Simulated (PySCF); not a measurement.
# C₅H₁₁FN+: a tour of settings, part 2 of 3

PySCF 2.14.0. Atoms count from 0.

### 5 J couplings: PBE0/def2-SVP

What the job is given:

```
{"job": {"kind": "j", "xc": "PBE0", "basis": "def2-SVP", "scf": {"guess": "sap"}}, "charge": 1, "multiplicity": 1}
C     -1.087060     0.077222     1.181439
N     -0.337960    -0.022195    -0.078216
C     -1.253402    -0.178150    -1.209921
C      0.768156    -1.030414    -0.001018
C      1.801435     0.093499     0.159208
F      2.185518     0.244383     1.453977
C      0.678762     1.069266    -0.220013
H     -1.679770    -0.823913     1.331207
H     -1.754094     0.937411     1.148689
H     -0.399759     0.192969     2.018472
H     -0.695315    -0.251781    -2.141790
H     -1.848525    -1.081634    -1.083498
H     -1.922056     0.679942    -1.266889
H      0.686282    -1.710208     0.846372
H      0.870219    -1.595749    -0.924922
H      2.703229     0.067269    -0.453021
H      0.742239     1.438576    -1.241319
H      0.533341     1.899824     0.469586
```

Level: PBE0/def2-SVP indirect spin-spin coupling, non-relativistic, gas phase.

Output:

```text
final grid: 137728 points
cycle   1  E = -279.2427987282  dE =  5.750e+01  |g| = 1.223e+01  |ddm| = 4.305e+01
cycle   2  E = -240.9553165580  dE =  3.829e+01  |g| = 1.730e+01  |ddm| = 4.896e+01
cycle   3  E = -317.3839480899  dE = -7.643e+01  |g| = 6.566e+00  |ddm| = 3.362e+01
cycle   4  E = -323.0909155159  dE = -5.707e+00  |g| = 9.358e+00  |ddm| = 2.626e+01
cycle   5  E = -343.0032493292  dE = -1.991e+01  |g| = 5.266e+00  |ddm| = 1.491e+01
cycle   6  E = -348.6867781375  dE = -5.684e+00  |g| = 3.064e+00  |ddm| = 4.069e+00
cycle   7  E = -350.0910667768  dE = -1.404e+00  |g| = 1.735e+00  |ddm| = 2.513e+00
cycle   8  E = -350.4676381348  dE = -3.766e-01  |g| = 1.307e+00  |ddm| = 1.836e+00
cycle   9  E = -350.8079798886  dE = -3.403e-01  |g| = 1.667e-01  |ddm| = 1.279e+00
cycle  10  E = -350.8119460990  dE = -3.966e-03  |g| = 1.190e-01  |ddm| = 3.398e-01
cycle  11  E = -350.8148088878  dE = -2.863e-03  |g| = 3.775e-02  |ddm| = 1.177e-01
cycle  12  E = -350.8150669303  dE = -2.580e-04  |g| = 6.922e-03  |ddm| = 3.646e-02
cycle  13  E = -350.8150753015  dE = -8.371e-06  |g| = 9.824e-04  |ddm| = 6.851e-03
cycle  14  E = -350.8150754910  dE = -1.895e-07  |g| = 4.138e-04  |ddm| = 1.374e-03
cycle  15  E = -350.8150755302  dE = -3.914e-08  |g| = 5.635e-05  |ddm| = 4.945e-04
cycle  16  E = -350.8150755310  dE = -7.857e-10  |g| = 1.308e-05  |ddm| = 7.385e-05
converged SCF energy = -350.8150755310

Indirect spin-spin couplings (Hz)
  i      j    bonds     total        FC       PSO       DSO        SD
  0 C    1 N    1    -19.367   -18.409    -0.132    -0.122    -0.703
  0 C    2 C    2     -0.303    -0.129    -0.176     0.002         -
  0 C    3 C    2     -1.924    -1.814    -0.128     0.019         -
  0 C    4 C    3      0.706     0.721     0.002    -0.017         -
  0 C    5 F    4      2.281     2.569    -0.237     0.024    -0.075
  0 C    6 C    2     -1.941    -1.832    -0.128     0.019         -
  0 C    7 H    1    185.828   184.920     0.092     0.816         -
  0 C    8 H    1    185.844   184.935     0.092     0.816         -
  0 C    9 H    1    188.564   187.650     0.044     0.870         -
  0 C   10 H    3      7.959     8.148     0.331    -0.520         -
  0 C   11 H    3      1.777     1.772    -0.030     0.035         -
  0 C   12 H    3      1.776     1.771    -0.030     0.035         -
  0 C   13 H    3      4.203     4.085    -0.105     0.222         -
  0 C   14 H    3      3.878     4.031     0.282    -0.434         -
  0 C   16 H    3      3.884     4.037     0.282    -0.434         -
  0 C   17 H    3      4.210     4.093    -0.105     0.222         -
  1 N    2 C    1    -20.251   -19.341    -0.098    -0.120    -0.691
  1 N    3 C    1    -18.898   -16.808    -0.996    -0.133    -0.962
  1 N    4 C    2      2.593     2.498     0.085    -0.047     0.056
  1 N    5 F    3      2.088     1.806     0.093     0.024     0.166
  1 N    6 C    1    -18.934   -16.845    -0.995    -0.133    -0.961
  1 N    7 H    2      1.947     2.027    -0.059    -0.022     0.001
  1 N    8 H    2      1.941     2.021    -0.059    -0.021     0.001
  1 N    9 H    2      1.705     1.763    -0.031    -0.032     0.005
  1 N   10 H    2      1.612     1.669    -0.041    -0.015    -0.001
  1 N   11 H    2      2.155     2.229    -0.055    -0.018    -0.001
  1 N   12 H    2      2.145     2.218    -0.055    -0.017    -0.000
  1 N   13 H    2      1.952     2.172    -0.192    -0.013    -0.014
  1 N   14 H    2      1.689     1.933    -0.215    -0.017    -0.012
  1 N   15 H    3     -6.438    -6.541    -0.078     0.147     0.035
  1 N   16 H    2      1.677     1.921    -0.215    -0.017    -0.012
  1 N   17 H    2      1.937     2.156    -0.192    -0.013    -0.014
  2 C    3 C    2     -1.703    -1.559    -0.150     0.006         -
  2 C    4 C    3      6.022     6.065     0.011    -0.054         -
  2 C    5 F    4      5.909     5.966     0.310    -0.334    -0.032
  2 C    6 C    2     -1.698    -1.554    -0.150     0.006         -
  2 C    7 H    3      1.852     1.840    -0.016     0.029         -
  2 C    8 H    3      1.849     1.836    -0.016     0.028         -
  2 C    9 H    3      8.679     8.856     0.335    -0.512         -
  2 C   10 H    1    189.124   188.166     0.156     0.802         -
  2 C   11 H    1    186.617   185.697     0.135     0.785         -
  2 C   12 H    1    186.611   185.691     0.135     0.785         -
  2 C   13 H    3      0.952     1.067     0.190    -0.306         -
  2 C   14 H    3      4.260     4.169    -0.090     0.181         -
  2 C   15 H    4      0.837     0.926     0.181    -0.269         -
  2 C   16 H    3      4.275     4.184    -0.090     0.181         -
  2 C   17 H    3      0.949     1.064     0.190    -0.305         -
  3 C    4 C    1     83.779    83.335     0.140     0.304         -
  3 C    5 F    2     62.352    57.344     3.059     0.028     1.920
  3 C    6 C    2    -14.756   -14.649    -0.181     0.074         -
  3 C    7 H    3      2.485     2.477    -0.026     0.034         -
  3 C    8 H    3      9.261     9.410     0.329    -0.478         -
  3 C    9 H    3      1.667     1.651    -0.143     0.159         -
  3 C   10 H    3      1.953     1.899    -0.051     0.105         -
  3 C   11 H    3      2.089     2.089    -0.023     0.022         -
  3 C   12 H    3      9.299     9.450     0.323    -0.473         -
  3 C   13 H    1    200.535   199.902    -0.437     1.069         -
  3 C   14 H    1    194.198   193.475    -0.313     1.037         -
  3 C   15 H    2     -0.707    -0.708     0.131    -0.130         -
  3 C   16 H    3      1.228     1.371     0.081    -0.223         -
  3 C   17 H    3      3.110     3.330     0.223    -0.443         -
  4 C    5 F    1   -319.013  -351.945    16.891     0.982    15.059
  4 C    6 C    1     83.817    83.374     0.139     0.304         -
  4 C    7 H    4     -0.523    -0.417     0.195    -0.302         -
  4 C    8 H    4     -0.522    -0.416     0.195    -0.301         -
  4 C    9 H    4     -0.283    -0.314    -0.134     0.164         -
  4 C   11 H    4     -0.240    -0.157     0.234    -0.317         -
  4 C   12 H    4     -0.247    -0.164     0.234    -0.317         -
  4 C   13 H    2     -8.343    -8.534     0.214    -0.022         -
  4 C   14 H    2     -4.253    -4.463     0.187     0.024         -
  4 C   15 H    1    233.056   232.547    -0.733     1.242         -
  4 C   16 H    2     -4.284    -4.494     0.186     0.025         -
  4 C   17 H    2     -8.363    -8.555     0.213    -0.022         -
  5 F    6 C    2     62.355    57.341     3.063     0.028     1.923
  5 F    7 H    5      0.194     0.325     0.727    -0.748    -0.110
  5 F    8 H    5      0.192     0.323     0.727    -0.747    -0.111
  5 F    9 H    5      0.537     0.227    -1.305     1.545     0.070
  5 F   10 H    5      0.159     0.577     0.801    -1.158    -0.062
  5 F   11 H    5      0.364     0.490     1.091    -1.175    -0.043
  5 F   12 H    5      0.361     0.487     1.091    -1.174    -0.043
  5 F   13 H    3     25.318    24.025     1.158     0.439    -0.304
  5 F   14 H    3     26.317    26.997     1.280    -1.728    -0.231
  5 F   15 H    2     69.707    67.295     6.717    -0.973    -3.332
  5 F   16 H    3     26.317    26.998     1.278    -1.728    -0.231
  5 F   17 H    3     25.316    24.022     1.160     0.438    -0.304
  6 C    7 H    3      9.267     9.416     0.329    -0.478         -
  6 C    8 H    3      2.484     2.477    -0.026     0.034         -
  6 C    9 H    3      1.659     1.643    -0.142     0.158         -
  6 C   10 H    3      1.948     1.894    -0.051     0.105         -
  6 C   11 H    3      9.305     9.456     0.323    -0.473         -
  6 C   12 H    3      2.093     2.093    -0.023     0.023         -
  6 C   13 H    3      3.102     3.322     0.223    -0.443         -
  6 C   14 H    3      1.230     1.372     0.081    -0.223         -
  6 C   15 H    2     -0.661    -0.661     0.132    -0.131         -
  6 C   16 H    1    194.188   193.462    -0.312     1.038         -
  6 C   17 H    1    200.507   199.873    -0.436     1.070         -
  7 H    8 H    2    -13.677   -13.131     1.762    -2.307         -
  7 H    9 H    2    -13.799   -13.297     1.653    -2.155         -
  7 H   10 H    4     -0.511     0.010     1.168    -1.689         -
  7 H   11 H    4      0.173    -0.298    -1.110     1.581         -
  7 H   12 H    4     -0.394    -0.207     0.389    -0.576         -
  7 H   14 H    4     -0.524    -0.232     0.619    -0.910         -
  7 H   15 H    5     -0.526     0.006     1.182    -1.713         -
  7 H   16 H    4      0.972     1.571     1.428    -2.027         -
  8 H    9 H    2    -13.796   -13.294     1.653    -2.154         -
  8 H   10 H    4     -0.510     0.011     1.169    -1.690         -
  8 H   11 H    4     -0.393    -0.207     0.388    -0.574         -
  8 H   12 H    4      0.174    -0.297    -1.108     1.579         -
  8 H   14 H    4      0.970     1.569     1.428    -2.027         -
  8 H   15 H    5     -0.526     0.006     1.182    -1.713         -
  8 H   16 H    4     -0.525    -0.233     0.621    -0.913         -
  9 H   10 H    4      2.642     3.245     1.465    -2.068         -
  9 H   11 H    4     -0.498     0.005     1.138    -1.641         -
  9 H   12 H    4     -0.498     0.005     1.138    -1.641         -
  9 H   14 H    4     -0.594    -0.014     1.221    -1.801         -
  9 H   15 H    5     -0.463     0.087     1.024    -1.574         -
  9 H   16 H    4     -0.596    -0.016     1.222    -1.802         -
 10 H   11 H    2    -13.718   -13.152     1.767    -2.332         -
 10 H   12 H    2    -13.721   -13.156     1.766    -2.331         -
 10 H   13 H    4     -0.598    -0.147     1.004    -1.455         -
 10 H   14 H    4      0.190    -0.396    -1.248     1.833         -
 10 H   16 H    4      0.187    -0.399    -1.248     1.834         -
 10 H   17 H    4     -0.598    -0.147     1.005    -1.456         -
 11 H   12 H    2    -14.089   -13.523     1.806    -2.372         -
 11 H   13 H    4     -0.200    -0.129     0.109    -0.181         -
 11 H   15 H    5     -0.334     0.044     0.929    -1.307         -
 11 H   16 H    4     -0.220     0.261     1.155    -1.636         -
 11 H   17 H    4     -0.241     0.313     1.316    -1.870         -
 12 H   13 H    4     -0.241     0.312     1.316    -1.870         -
 12 H   14 H    4     -0.226     0.254     1.154    -1.635         -
 12 H   15 H    5     -0.334     0.044     0.929    -1.306         -
 12 H   17 H    4     -0.200    -0.129     0.108    -0.178         -
 13 H   14 H    2    -14.651   -14.182     1.510    -1.979         -
 13 H   15 H    3      0.178     0.770     1.253    -1.844         -
 13 H   16 H    4     -1.565    -0.768     1.609    -2.405         -
 13 H   17 H    4      2.952     3.494     1.180    -1.722         -
 14 H   15 H    3      3.784     3.618    -0.004     0.170         -
 14 H   16 H    4      0.604     0.721     0.221    -0.337         -
 14 H   17 H    4     -1.565    -0.769     1.609    -2.406         -
 15 H   16 H    3      3.784     3.617    -0.004     0.171         -
 15 H   17 H    3      0.178     0.769     1.254    -1.845         -
 16 H   17 H    2    -14.660   -14.191     1.510    -1.979         -
```

Wall time 2.1 min (1 thread of Intel Xeon at 2.50GHz, shared host); peak memory 0.78 GiB.

This basis has no tight s functions, so the Fermi-contact terms are rough.

A choice of the couplings up to four bonds, sorted by the number of bonds, with means over like pairs; isotopes 13C, 19F, 1H, 15N:

```csv
pair,bonds,J (Hz),Fermi contact (Hz),dihedral (°)
C4–F5,1,-319.0,-351.9,–
C4–H15,1,233.1,232.5,–
C3–H13,1,200.5,199.9,–
C3–H14,1,194.2,193.5,–
C2–H10,1,187.5,186.5,–
C0–H7,1,186.7,185.8,–
C3–C4,1,83.8,83.4,–
N1–C2,1,-20.3,-19.3,–
C0–N1,1,-19.4,-18.4,–
F5–H15,2,69.7,67.3,–
C3–F5,2,62.4,57.3,–
C3–C6,2,-14.8,-14.6,–
H13–H14,2,-14.7,-14.2,–
H10–H11,2,-13.8,-13.3,–
H7–H8,2,-13.8,-13.2,–
C4–H13,2,-8.4,-8.5,–
C4–H14,2,-4.3,-4.5,–
N1–C4,2,2.6,2.5,–
F5–H14,3,26.3,27.0,-144
F5–H13,3,25.3,24.0,-16
N1–H15,3,-6.4,-6.5,–
C2–C4,3,6.0,6.1,–
C3–H7,3,4.5,4.5,–
C3–H10,3,4.4,4.5,–
C2–H14,3,4.3,4.2,13
C0–H13,3,4.2,4.1,16
C2–H7,3,4.1,4.2,–
C2–F5,4,5.9,6.0,–
H13–H17,4,3.0,3.5,–
C0–F5,4,2.3,2.6,–
H13–H16,4,-1.6,-0.8,–
```

The spin-dipole term was solved for some atoms only; pairs without it lack that part.

Joined with the shifts from before (PBE0/pcSseg-1, unscaled), the couplings predict the line list below for 600 MHz.

¹H NMR δ 5.63 (dt, J = 69.7, 3.8 Hz, 1H), 4.61 (m, 2H), 4.49 (ddd, J = 25.3, 14.7, 1.6 Hz, 2H), 3.54 (s, 3H), 3.23 (s, 3H). The letters are first-order; like nuclei with unlike couplings give more lines.

(Continued in part 3 of 3.)
